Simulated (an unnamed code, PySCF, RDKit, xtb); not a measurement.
# C12H9NO2Te: which of the isomers drawn lies lowest?

Which of a sample of isomers of C12H9NO2Te is the most stable in the gas at 298.15 K, and what are its properties? The sample is small against all isomers, and the most stable one of this formula need not be in it. One structure proposed beforehand is put among the starts (marked given), to see whether the search confirms or beats it.

The funnel: GFN2-xTB relaxations, single points with a density functional, relaxations at PBE-D3(BJ)/def2-SVP, harmonic vibrations (at GFN2-xTB), and a last energy at a higher level. All values are calculated.

6 further runs of the same task are left out: 6 set aside as unsound or not needed.

## 1. Candidates

Isomers were taken from a list of plausible structures; this is a sample, not all of them. That gives 24 candidates.

Candidates are built by distance geometry, with a force field where one applies, in up to four conformers (letters a to d).

## 2. First filter: tight binding

All 55 starts are relaxed the same way. One of them, c814a (drawn by moving bonds, embedded by distance geometry and UFF), in full:

start.xyz reads:

```xyz
25
c814a
C     -1.773110    -1.932165    -1.584624
C     -1.395217    -3.026036    -2.415281
C     -0.247313    -3.755529    -2.101811
C      0.206614    -2.315477    -0.236894
C     -0.970075    -1.552067    -0.514729
C     -1.316330    -0.457974     0.375427
C     -0.549465     0.570436     0.671576
C      0.177337     2.576807     1.672167
C      1.160910     2.036041     0.712399
C      2.674900     1.533278    -0.630802
C      1.700946     0.512120    -0.800304
C      0.771823     0.868479     0.132517
N      0.525428    -3.381198    -1.029037
O     -0.906520     1.606283     1.578202
O      2.328756     2.408641     0.278042
Te    -3.519959    -0.879600    -2.116861
H     -4.459590    -1.928173    -1.022225
H     -2.001056    -3.312011    -3.251014
H      0.025727    -4.573703    -2.737516
H      0.817347    -2.063373     0.567999
H     -2.337181    -0.427636     0.779932
H      0.574305     2.589478     2.705584
H     -0.191682     3.555642     1.375968
H      3.592338     1.583838    -1.242789
H      1.744725    -0.361707    -1.448678
```

The run is started by

```
$ xtb start.xyz --gfn 2 --opt
```

Output, shortened:

```text
* xtb version 6.7.1
[...]
          :  # basis functions                  79          :
[...]
          :  # electrons                        80          :
[...]
          :  Hamiltonian                  GFN2-xTB          :
[...]
          :  net charge                          0          :
          :  unpaired electrons                  0          :
[...]
   *** convergence criteria satisfied after 14 iterations ***
[...]
   *** GEOMETRY OPTIMIZATION CONVERGED AFTER 46 ITERATIONS ***
[...]
   *** convergence criteria satisfied after 3 iterations ***
[...]
         ::                     SUMMARY                     ::
         :::::::::::::::::::::::::::::::::::::::::::::::::::::
         :: total energy             -44.382547498633 Eh    ::
         :: gradient norm              0.000289424331 Eh/a0 ::
         :: HOMO-LUMO gap              2.663655792283 eV    ::
         ::.................................................::
         :: SCC energy               -44.985242672051 Eh    ::
         :: -> isotropic ES            0.031991609998 Eh    ::
         :: -> anisotropic ES          0.002452465430 Eh    ::
         :: -> anisotropic XC          0.013284913870 Eh    ::
         :: -> dispersion             -0.029195291534 Eh    ::
         :: repulsion energy           0.602695173418 Eh    ::
         :: add. restraining           0.000000000000 Eh    ::
         :: total charge               0.000000000000 e     ::
         :::::::::::::::::::::::::::::::::::::::::::::::::::::
[...]
        40        2.0000           -0.3571002              -9.7172 (HOMO)
        41                         -0.2592126              -7.0535 (LUMO)
[...]
     #   Z          covCN         q      C6AA      α(0)
     1   6 C        2.907    -0.018    28.450     8.746
     2   6 C        2.945    -0.049    29.218     8.865
     3   6 C        2.917     0.053    26.807     8.490
     4   6 C        2.921     0.050    26.881     8.502
     5   6 C        3.017    -0.005    28.125     8.699
     6   6 C        2.908    -0.082    30.053     8.989
     7   6 C        2.933     0.132    25.112     8.218
     8   6 C        3.742     0.074    19.414     6.286
     9   6 C        3.238     0.104    24.870     8.088
    10   6 C        3.121     0.068    26.314     8.401
    11   6 C        3.010    -0.060    29.482     8.907
    12   6 C        3.117    -0.040    28.817     8.793
    13   7 N        1.835    -0.232    26.925     7.689
    14   8 O        1.712    -0.283    18.696     5.838
[...]
molecular dipole:
                 x           y           z       tot (Debye)
 q only:       -0.199       0.606      -0.041
   full:       -0.007       0.942       0.150       2.425
molecular quadrupole (traceless):
[...]
          | TOTAL ENERGY              -44.382547498633 Eh   |
          | GRADIENT NORM               0.000289424331 Eh/α |
          | HOMO-LUMO GAP               2.663655792283 eV   |
           -------------------------------------------------
[...]
```

## 3. What the search left

55 of the 55 relaxations converged; 3 ended on a minimum already found. 52 distinct structures remain, the lowest 22 here:

| label | start | SMILES after | spin | energy (kcal/mol) |
| --- | --- | --- | --- | --- |
| c252a | drawn | C=C1COc2cc3c([TeH])ccnc3cc2O1 | singlet | 0.0 |
| c154b | drawn | c1coc(COc2cc3cnccc3[te]2)c1 | singlet | 6.5 |
| c154a | given | c1coc(COc2cc3cnccc3[te]2)c1 | singlet | 9.1 |
| c248b | drawn | [TeH]c1ccncc1/C=C1\OCc2occc21 | singlet | 9.5 |
| c814a | drawn | [TeH]c1ccncc1/C=C1/OCc2occc21 | singlet | 14.2 |
| c814b | drawn | [TeH]c1ccncc1/C=C1/OCc2occc21 | singlet | 14.3 |
| c248a | drawn | [TeH]c1ccncc1/C=C1\OCc2occc21 | singlet | 16.2 |
| c840b | drawn | C1=C\c2nccc3[te]c(cc23)OC/C=C/O/1 | singlet | 43.0 |
| c840a | drawn | C1=C\c2nccc3[te]c(cc23)OC/C=C/O/1 | singlet | 44.3 |
| c173b | drawn | C=C1COc2cc3c(nccc3[te]2)/C=C\O1 | singlet | 44.3 |
| c173a | drawn | C=C1COc2cc3c(nccc3[te]2)/C=C\O1 | singlet | 48.1 |
| c215a | drawn | C1=C/O/C=C/c2nccc3[te]c(cc23)OC/1 | singlet | 58.0 |
| c498b | drawn | c1cc2c(cn1)[C@@H]1c3coc(c3)CO[C@@H]1[Te]2 | singlet | 67.5 |
| c410b | drawn | O[C@@H]1[C@@H]2C=C[C@H]1c1nccc3[te]c(cc13)O2 | singlet | 67.8 |
| c410a | drawn | O[C@@H]1[C@@H]2C=C[C@H]1c1nccc3[te]c(cc13)O2 | singlet | 69.6 |
| c498a | drawn | c1cc2c(cn1)[C@@H]1c3coc(c3)CO[C@@H]1[Te]2 | singlet | 70.8 |
| c406a | drawn | C=C1COc2cc3c(nccc3[te]2)/C=C/O1 | singlet | 71.3 |
| c073a | drawn | c1cc2c(cn1)[C@@H]1c3coc(c3)CO[C@H]1[Te]2 | singlet | 73.4 |
| c073b | drawn | c1cc2c(cn1)[C@@H]1c3coc(c3)CO[C@H]1[Te]2 | singlet | 74.1 |
| c414c | drawn | C=CO/C1=C/c2nccc3[te]c(cc23)OC1 | singlet | 85.0 |
| c914a | drawn | C=CO/C1=C\c2nccc3[te]c(cc23)OC1 | singlet | 85.5 |
| c914b | drawn | C=CO/C1=C\c2nccc3[te]c(cc23)OC1 | singlet | 85.6 |

## 4. Single points on the low minima

A choice of the minima (the low ones first, few conformers of a pattern, up to a cap) and the lowest that fell apart get a single point at r2SCAN-D4/def2-SVP on the tight-binding geometry, and one at HF/STO-3G for comparison. The lowest singlets are also tried as triplets at the same geometry (label ending in t). Within 30 kcal/mol but not screened, among others: c248a. The first, c154a:

input.yaml reads:

```yaml
crystal:
  periodic: [false, false, false]
  atoms:
    - {symbol: C, position_ang: [-3.312310, 1.165250, 1.241920]}
    - {symbol: C, position_ang: [-3.106720, 1.765910, 0.040320]}
    - {symbol: C, position_ang: [-2.605140, -0.323850, -0.248390]}
    - {symbol: C, position_ang: [-2.125620, -1.505140, -1.028640]}
    - {symbol: C, position_ang: [0.102600, -1.535580, -0.219110]}
    - {symbol: C, position_ang: [0.484450, -0.317650, -0.638870]}
    - {symbol: C, position_ang: [1.818840, 0.085140, -0.310300]}
    - {symbol: C, position_ang: [2.404080, 1.306100, -0.655940]}
    - {symbol: C, position_ang: [4.367760, 0.774960, 0.347710]}
    - {symbol: C, position_ang: [3.906710, -0.467850, 0.753330]}
    - {symbol: C, position_ang: [2.611320, -0.818440, 0.419750]}
    - {symbol: C, position_ang: [-2.986080, -0.200120, 1.055140]}
    - {symbol: "N", position_ang: [3.635900, 1.640690, -0.338560]}
    - {symbol: O, position_ang: [-2.674190, 0.874860, -0.867890]}
    - {symbol: O, position_ang: [-1.066520, -2.190790, -0.377360]}
    - {symbol: Te, position_ang: [1.569490, -2.596270, 0.853670]}
    - {symbol: H, position_ang: [-3.652150, 1.627410, 2.145420]}
    - {symbol: H, position_ang: [-3.225750, 2.779300, -0.287220]}
    - {symbol: H, position_ang: [-1.815480, -1.176830, -2.028380]}
    - {symbol: H, position_ang: [-2.914660, -2.257620, -1.123500]}
    - {symbol: H, position_ang: [-0.151670, 0.349450, -1.196570]}
    - {symbol: H, position_ang: [1.842150, 2.042690, -1.216500]}
    - {symbol: H, position_ang: [5.373370, 1.096760, 0.582780]}
    - {symbol: H, position_ang: [4.544010, -1.136460, 1.311790]}
    - {symbol: H, position_ang: [-3.024380, -0.981930, 1.785390]}
basis:
  gaussian:
    orbitals: def2-SVP
hamiltonian:
  xc: r2scan
  dispersion: d4
scf:
  lower_state_search: "off"
output: {orbitals: {seedname: orbitals}}
```

The run is started by

```
$ dft run input.yaml --threads 8 --pin off --max-ram 13920MiB --events-out events.jsonl --progress --plain --runs-dir runs
```

Output, shortened:

```text
Warning: RAYON_NUM_THREADS=8 ignored (pool sized by the plan → 8); use --threads N
Functional definition: r2SCAN
  name "r2SCAN"
[...]
3196 factors; their error is unknown
[...]
mean field -25445.28655441 eV, -935.0970334398 hartree, gradient 4.7e-6 eV, S^2 0.000000; 0 other end points of the search recorded, 0 dependent functions left out
reference -25445.28656982 eV, -935.0970340062 hartree; 64, 64 occupied and 217, 217 virtual orbitals, 3196 factors
Total energy: -25445.56642791 eV, -935.1073186013 hartree
Checks for a lower state left out: stability, starts, cluster_reference, orbital_swaps, neighbouring_geometries, increment
```

Run time: 4.2 s. Hardware: 8 threads of Intel Xeon Platinum 8375C at 2.90GHz (Ice Lake), shared host; peak memory 0.63 GiB.

Relative energies in kcal/mol, each column from its lowest structure that stays in one piece:

| label | SMILES | spin | GFN2-xTB | HF/STO-3G | r2SCAN-D4/def2-SVP |
| --- | --- | --- | --- | --- | --- |
| c252a | C=C1COc2cc3c([TeH])ccnc3cc2O1 | singlet | 0.0 | 0.0 | 0.0 |
| c154a | c1coc(COc2cc3cnccc3[te]2)c1 | singlet | 9.1 | 2.6 | 12.0 |
| c154b | c1coc(COc2cc3cnccc3[te]2)c1 | singlet | 6.5 | 8.0 | 13.9 |
| c814a | [TeH]c1ccncc1/C=C1/OCc2occc21 | singlet | 14.2 | 22.9 | 23.4 |
| c248b | [TeH]c1ccncc1/C=C1\OCc2occc21 | singlet | 9.5 | 28.1 | 25.5 |
| c814b | [TeH]c1ccncc1/C=C1/OCc2occc21 | singlet | 14.3 | 27.5 | 26.0 |
| c252at | C=C1COc2cc3c([TeH])ccnc3cc2O1 | triplet | – | – | 63.0 |
| c154at | c1coc(COc2cc3cnccc3[te]2)c1 | triplet | – | – | 83.3 |

Measured from c252a, GFN2-xTB misplaces c248b by 16 kcal/mol against r2SCAN-D4/def2-SVP, so minima dropped on its energies alone could hide the lowest isomer.

## 5. Patterns that tight binding lost

Some ordinary bonding patterns rearranged or fell apart under GFN2-xTB. Their starts are relaxed at r2SCAN-D4/def2-SVP instead (label ending in r). The first, c286ar:

input.yaml reads:

```yaml
crystal:
  periodic: [false, false, false]
  atoms:
    - {symbol: C, position_ang: [-2.410419, 1.498685, 1.745753]}
    - {symbol: C, position_ang: [-1.496805, 0.535403, 2.044055]}
    - {symbol: C, position_ang: [-1.585286, -0.809326, 1.496214]}
    - {symbol: C, position_ang: [-0.139454, -0.591063, -0.528231]}
    - {symbol: C, position_ang: [0.029517, -0.584431, -1.954447]}
    - {symbol: C, position_ang: [1.429567, -0.484188, -2.255546]}
    - {symbol: C, position_ang: [1.982975, -1.642635, -1.610398]}
    - {symbol: C, position_ang: [2.147400, -1.395290, -0.205154]}
    - {symbol: C, position_ang: [3.424064, -0.723941, -0.349055]}
    - {symbol: C, position_ang: [2.098384, 0.662130, -1.577540]}
    - {symbol: C, position_ang: [1.410991, 0.858630, -0.308760]}
    - {symbol: C, position_ang: [1.036277, -0.437279, 0.159108]}
    - {symbol: "N", position_ang: [3.398011, 0.386244, -1.126847]}
    - {symbol: O, position_ang: [-0.418175, 0.873387, 2.870770]}
    - {symbol: O, position_ang: [-1.379001, -0.832963, 0.067237]}
    - {symbol: Te, position_ang: [1.525791, -3.657944, -2.297651]}
    - {symbol: H, position_ang: [-3.205596, 1.246140, 1.072726]}
    - {symbol: H, position_ang: [-2.280912, 2.442774, 2.094750]}
    - {symbol: H, position_ang: [0.282521, 0.220017, 3.137134]}
    - {symbol: H, position_ang: [-2.649861, -1.270207, 1.697268]}
    - {symbol: H, position_ang: [-0.857484, -1.544100, 1.969295]}
    - {symbol: H, position_ang: [-0.750541, -0.785669, -2.660264]}
    - {symbol: H, position_ang: [3.154678, -3.746697, -2.957777]}
    - {symbol: H, position_ang: [4.368132, -1.173341, -0.025158]}
    - {symbol: H, position_ang: [1.772838, 1.653739, 0.361482]}
basis:
  gaussian: {orbitals: def2-SVP}
hamiltonian: {xc: {name: r2SCAN}, dispersion: d4}
scf: {lower_state_search: off}
relax: {f_tol: 0.01}
output: {orbitals: {seedname: orbitals}}
```

The run is started by

```
$ dft run input.yaml --threads 8 --pin off --max-ram 13920MiB --events-out events.jsonl --progress --plain --runs-dir runs
```

Output, shortened:

```text
Warning: RAYON_NUM_THREADS=8 ignored (pool sized by the plan → 8); use --threads N
[...]
[... 2 set-up lines as earlier in the session ...]
[...]
3196 factors; their error is unknown
[...]
mean field -25432.68109374 eV, -934.6337913044 hartree, gradient 5.9e-6 eV, S^2 0.000000; 0 other end points of the search recorded, 0 dependent functions left out
[...]
reference -25432.68110841 eV, -934.6337918436 hartree; 64, 64 occupied and 217, 217 virtual orbitals, 3196 factors
relax step   1: F+E_penalty+E_count = -25432.99303772 eV  Δ(F+E_penalty+E_count) = +0.000e0 eV  max|allowed force component| = 5.168e0 eV/Å  Δτ_max = 0.0000 Å  (39 SCF iters, accepted)
[...]
relax step  12: F+E_penalty+E_count = -25437.18092298 eV  Δ(F+E_penalty+E_count) = -2.197e-2 eV  max|allowed force component| = 1.576e-1 eV/Å  Δτ_max = 0.0973 Å  (23 SCF iters, accepted)
[...]
Atom 16 at    -3.549974     1.098076     2.381433 Å, force    -0.000186    -0.000078    -0.000587 eV/Å
Atom 17 at    -2.335810     2.073619     3.437535 Å, force    -0.000231    -0.000552     0.000025 eV/Å
Atom 18 at     0.401398     0.381342     1.881675 Å, force    -0.000227    -0.000291    -0.000724 eV/Å
Atom 19 at    -2.798264    -0.553035     0.913974 Å, force     0.000602     0.000272    -0.000316 eV/Å
Atom 20 at    -1.225403    -1.308790     1.334690 Å, force    -0.000186     0.000184    -0.000446 eV/Å
Atom 21 at    -0.418209    -1.605442    -2.400503 Å, force    -0.000454     0.000685    -0.000220 eV/Å
Atom 22 at     2.948838    -3.633443    -3.272085 Å, force     0.003711     0.001340    -0.005890 eV/Å
Atom 23 at     4.451892    -1.101113     0.258940 Å, force    -0.000139     0.000364     0.000152 eV/Å
Atom 24 at     0.972535     1.890616    -0.252558 Å, force     0.000095    -0.000060     0.000646 eV/Å
Dipole moment:     0.244829    -0.559225    -0.177260 e Å
Checks for a lower state left out: stability, starts, cluster_reference, orbital_swaps, neighbouring_geometries, increment
```

It took 3.6 min on 8 threads of Intel Xeon Platinum 8375C at 2.90GHz (Ice Lake), shared host; peak memory 0.71 GiB.

Energies at r2SCAN-D4/def2-SVP after that relaxation, from the lowest structure of the screen (which was not relaxed at this level):

| label | SMILES | spin | energy (kcal/mol) |
| --- | --- | --- | --- |
| c286ar | [CH2][C]([OH])[CH2][O][C]12[C]3[C]4[CH][N][C]([C]5[CH]1[C]45[TeH])[CH]32 ‡ | singlet | 204.3 |
| c515ar | C=C(O)C/C([TeH])=c1/cnc2cc1c1cc2O1 | singlet | 233.4 |

‡ marks the bonded skeleton alone, with all bonds drawn single: no Lewis structure was assigned that passes a check against the bond lengths.

## 6. Relaxing the best candidates

3 candidates are relaxed at PBE-D3(BJ)/def2-SVP (chosen among the lowest in one piece). The first, c154a:

input.yaml reads:

```yaml
basis:
  gaussian: {orbitals: def2-SVP}
crystal:
  periodic: [false, false, false]
  atoms:
    - {symbol: C, position_ang: [-3.312310, 1.165250, 1.241920]}
    - {symbol: C, position_ang: [-3.106720, 1.765910, 0.040320]}
    - {symbol: C, position_ang: [-2.605140, -0.323850, -0.248390]}
    - {symbol: C, position_ang: [-2.125620, -1.505140, -1.028640]}
    - {symbol: C, position_ang: [0.102600, -1.535580, -0.219110]}
    - {symbol: C, position_ang: [0.484450, -0.317650, -0.638870]}
    - {symbol: C, position_ang: [1.818840, 0.085140, -0.310300]}
    - {symbol: C, position_ang: [2.404080, 1.306100, -0.655940]}
    - {symbol: C, position_ang: [4.367760, 0.774960, 0.347710]}
    - {symbol: C, position_ang: [3.906710, -0.467850, 0.753330]}
    - {symbol: C, position_ang: [2.611320, -0.818440, 0.419750]}
    - {symbol: C, position_ang: [-2.986080, -0.200120, 1.055140]}
    - {symbol: "N", position_ang: [3.635900, 1.640690, -0.338560]}
    - {symbol: O, position_ang: [-2.674190, 0.874860, -0.867890]}
    - {symbol: O, position_ang: [-1.066520, -2.190790, -0.377360]}
    - {symbol: Te, position_ang: [1.569490, -2.596270, 0.853670]}
    - {symbol: H, position_ang: [-3.652150, 1.627410, 2.145420]}
    - {symbol: H, position_ang: [-3.225750, 2.779300, -0.287220]}
    - {symbol: H, position_ang: [-1.815480, -1.176830, -2.028380]}
    - {symbol: H, position_ang: [-2.914660, -2.257620, -1.123500]}
    - {symbol: H, position_ang: [-0.151670, 0.349450, -1.196570]}
    - {symbol: H, position_ang: [1.842150, 2.042690, -1.216500]}
    - {symbol: H, position_ang: [5.373370, 1.096760, 0.582780]}
    - {symbol: H, position_ang: [4.544010, -1.136460, 1.311790]}
    - {symbol: H, position_ang: [-3.024380, -0.981930, 1.785390]}
hamiltonian: {xc: {name: PBE}, dispersion: d3bj}
scf: {lower_state_search: off}
relax: {f_tol: 0.006}
```

The run is started by

```
$ dft run input.yaml --threads 8 --pin off --max-ram 13920MiB --events-out events.jsonl --progress --plain --runs-dir runs
```

Output, shortened:

```text
Warning: RAYON_NUM_THREADS=8 ignored (pool sized by the plan → 8); use --threads N
[...]
Functional definition: PBE
  name "PBE"
[...]
3196 factors; their error is unknown
[...]
mean field -25430.85062217 eV, -934.5665227152 hartree, gradient 8.6e-6 eV, S^2 0.000000; 0 other end points of the search recorded, 0 dependent functions left out
[...]
reference -25430.85067452 eV, -934.5665246389 hartree; 64, 64 occupied and 217, 217 virtual orbitals, 3196 factors
relax step   1: F+E_penalty+E_count = -25431.77126077 eV  Δ(F+E_penalty+E_count) = +0.000e0 eV  max|allowed force component| = 1.325e0 eV/Å  Δτ_max = 0.0000 Å  (27 SCF iters, accepted)
[...]
relax step   6: F+E_penalty+E_count = -25432.00910862 eV  Δ(F+E_penalty+E_count) = -2.399e-3 eV  max|allowed force component| = 4.039e-2 eV/Å  Δτ_max = 0.1000 Å  (20 SCF iters, accepted)
[...]
Atom 16 at    -4.348688     1.582254     1.969774 Å, force     0.000452    -0.000404    -0.000586 eV/Å
Atom 17 at    -2.935027     2.862350    -0.059689 Å, force     0.000629    -0.000359    -0.000587 eV/Å
Atom 18 at    -1.732889    -1.157974    -1.902735 Å, force    -0.000171    -0.000062    -0.000102 eV/Å
Atom 19 at    -2.837307    -2.297959    -1.046840 Å, force     0.000470     0.000529     0.000114 eV/Å
Atom 20 at    -0.127327     0.406460    -1.063819 Å, force    -0.000219    -0.000086    -0.000197 eV/Å
Atom 21 at     1.916437     2.062095    -1.256616 Å, force    -0.000178    -0.000092    -0.000074 eV/Å
Atom 22 at     5.618720     1.057395     0.371804 Å, force     0.000568    -0.000154    -0.000124 eV/Å
Atom 23 at     4.792215    -1.166735     1.173291 Å, force     0.000210     0.000143    -0.000135 eV/Å
Atom 24 at    -3.911503    -1.109199     1.506343 Å, force     0.000272     0.000013    -0.000273 eV/Å
Dipole moment:    -0.750142    -0.309937     0.136067 e Å
Checks for a lower state left out: stability, starts, cluster_reference, orbital_swaps, neighbouring_geometries, increment
```

Wall time 66 s (8 threads of Intel Xeon Platinum 8375C at 2.90GHz (Ice Lake), shared host); peak memory 0.65 GiB.

Energy change by step (eV): 0.0000, -0.2103, -0.2320, -0.2252, -0.2354, -0.2378, -0.2395, -0.2412, -0.2429, -0.2439, -0.2438, -0.2446, -0.2450, -0.2453, -0.2457, -0.2458, -0.2459, -0.2460, -0.2461, -0.2461, -0.2461, -0.2461, -0.2461.

After the run. Some bond lengths: C1–C2 1.376 Å, C3–C4 1.488 Å, C5–C6 1.372 Å, C6–C7 1.446 Å, C7–C8 1.418 Å, C9–C10 1.405 Å, C7–C11 1.427 Å, C10–C11 1.400 Å, C1–C12 1.433 Å, C3–C12 1.379 Å, C8–N13 1.335 Å, C9–N13 1.347 Å, C2–O14 1.361 Å, C3–O14 1.373 Å, C4–O15 1.449 Å, C5–O15 1.343 Å. Some angles: C1–C2–O14 110.4°, C2–C1–C12 106.0°, C3–C4–O15 114.4°, C4–C3–C12 132.9°, C4–C3–O14 117.6°, C12–C3–O14 109.4°, C5–C6–C7 117.2°, C6–C5–O15 130.8°, C6–C5–Te16 112.8°, O15–C5–Te16 116.3°.

(Part 1 of 2 ends here.)
